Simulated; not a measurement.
# UHSE06/cc-pVDZ run of CH2 (SMILES [CH2])

Aim: the electronic atomisation energy of CH2 at UHSE06/cc-pVDZ, from 3 runs. 

The calculation is run with an electronic-structure code.

61 further runs of the same task are left out: 2 that didn't finish, 59 set aside as unsound or not needed.

**1. The system as given**

CH2: 3 atoms, total charge 0, spin state triplet. SMILES: `[CH2]`. Geometry: relaxed at GFN2-xTB.

Bond lengths: C1–H2 1.062 Å, C1–H3 1.062 Å. Angles: H2–C1–H3 135.1°.

**2. A single-point energy at UHSE06/cc-pVDZ**

input.yaml reads:

```yaml
crystal:
  periodic: [false, false, false]
  atoms:
    - {symbol: C, position_ang: [0.161210, -0.206190, 0.067950]}
    - {symbol: H, position_ang: [0.548430, 0.731710, 0.380840]}
    - {symbol: H, position_ang: [-0.709640, -0.525520, -0.448790]}
basis:
  gaussian:
    orbitals: cc-pVDZ
hamiltonian:
  xc: {name: HSE06}
accuracy: high
magnetization:
  spin_polarized: true
  initial_magnetization: 2
```

Command:

```bash
$ dft run input.yaml --threads 1 --pin off --max-ram 2610MiB --events-out events.jsonl --progress --plain --runs-dir runs
```

Log:

```text
Warning: RAYON_NUM_THREADS=1 ignored (pool sized by the plan → 1); use --threads N
Functional definition: HSE06
  name "HSE06"
  parameter a = 0.25
  parameter omega = 0.11/bohr
  exchange = pbe_x - a*pbe_x_sr(omega) + a*exact_x_sr(omega)
  correlation = pbe_c
459 factors; integrals over basis functions are off by at most 2.7e-9 eV
54 factors; integrals over basis functions are off by at most 1.3e-9 eV
mean field evaluation 1: about -1062.9093 eV, gradient 1.3e1 eV
mean field evaluation 2: about -1063.3414 eV, gradient 1.0e1 eV
mean field evaluation 4: about -1063.9337 eV, gradient 1.5e-1 eV
mean field evaluation 8: about -1063.9322 eV, gradient 7.5e-4 eV
mean field evaluation 16: about -1063.9322 eV, gradient 5.4e-9 eV
mean field -1063.93222587 eV, -39.0987881417 hartree, gradient 5.4e-9 eV, S^2 2.006618; 0 other end points of the search recorded, 0 dependent functions left out
reference -1063.93222776 eV, -39.0987882109 hartree; 5, 3 occupied and 19, 21 virtual orbitals, 459 factors
Total energy: -1063.93222776 eV, -39.0987882109 hartree
```

It took 0.85 s on 1 thread of Arm Neoverse V2, shared host.

**3. The C atom**

job.yaml reads:

```yaml
crystal:
  periodic: [false, false, false]
  atoms:
    - {symbol: C, position_ang: [0.000000, 0.000000, 0.000000]}
basis:
  gaussian:
    orbitals: cc-pVDZ
magnetization:
  spin_polarized: true
  initial_magnetization: 2
hamiltonian:
  xc: hse06
accuracy: high
```

Run the same way, it converges to -37.79669 Eh (log not shown).

**4. The H atom at the same level**

molecule.yaml reads:

```yaml
basis:
  gaussian: {orbitals: cc-pVDZ}
crystal:
  periodic: [false, false, false]
  atoms:
    - {symbol: H, position_ang: [0.000000, 0.000000, 0.000000]}
magnetization: {spin_polarized: true, initial_magnetization: 1}
hamiltonian: {xc: {name: HSE06}}
accuracy: high
```

Run the same way, it converges to -0.50000 Eh (log not shown).

**5. What came out**

At UHSE06/cc-pVDZ:

| quantity | value |
| --- | --- |
| molecule: total energy | -39.09879 Eh |
| molecule: ⟨S²⟩ | 2.007 |
| C atom: total energy | -37.79669 Eh |
| C atom: ⟨S²⟩ | 2.003 |
| H atom: total energy | -0.50000 Eh |
| H atom: ⟨S²⟩ | 0.750 |
| electronic atomisation energy | 8.220 eV |

**Reading.** Taking the molecule apart into free atoms costs 8.22 eV (190 kcal/mol), before zero-point energy and without spin-orbit coupling.
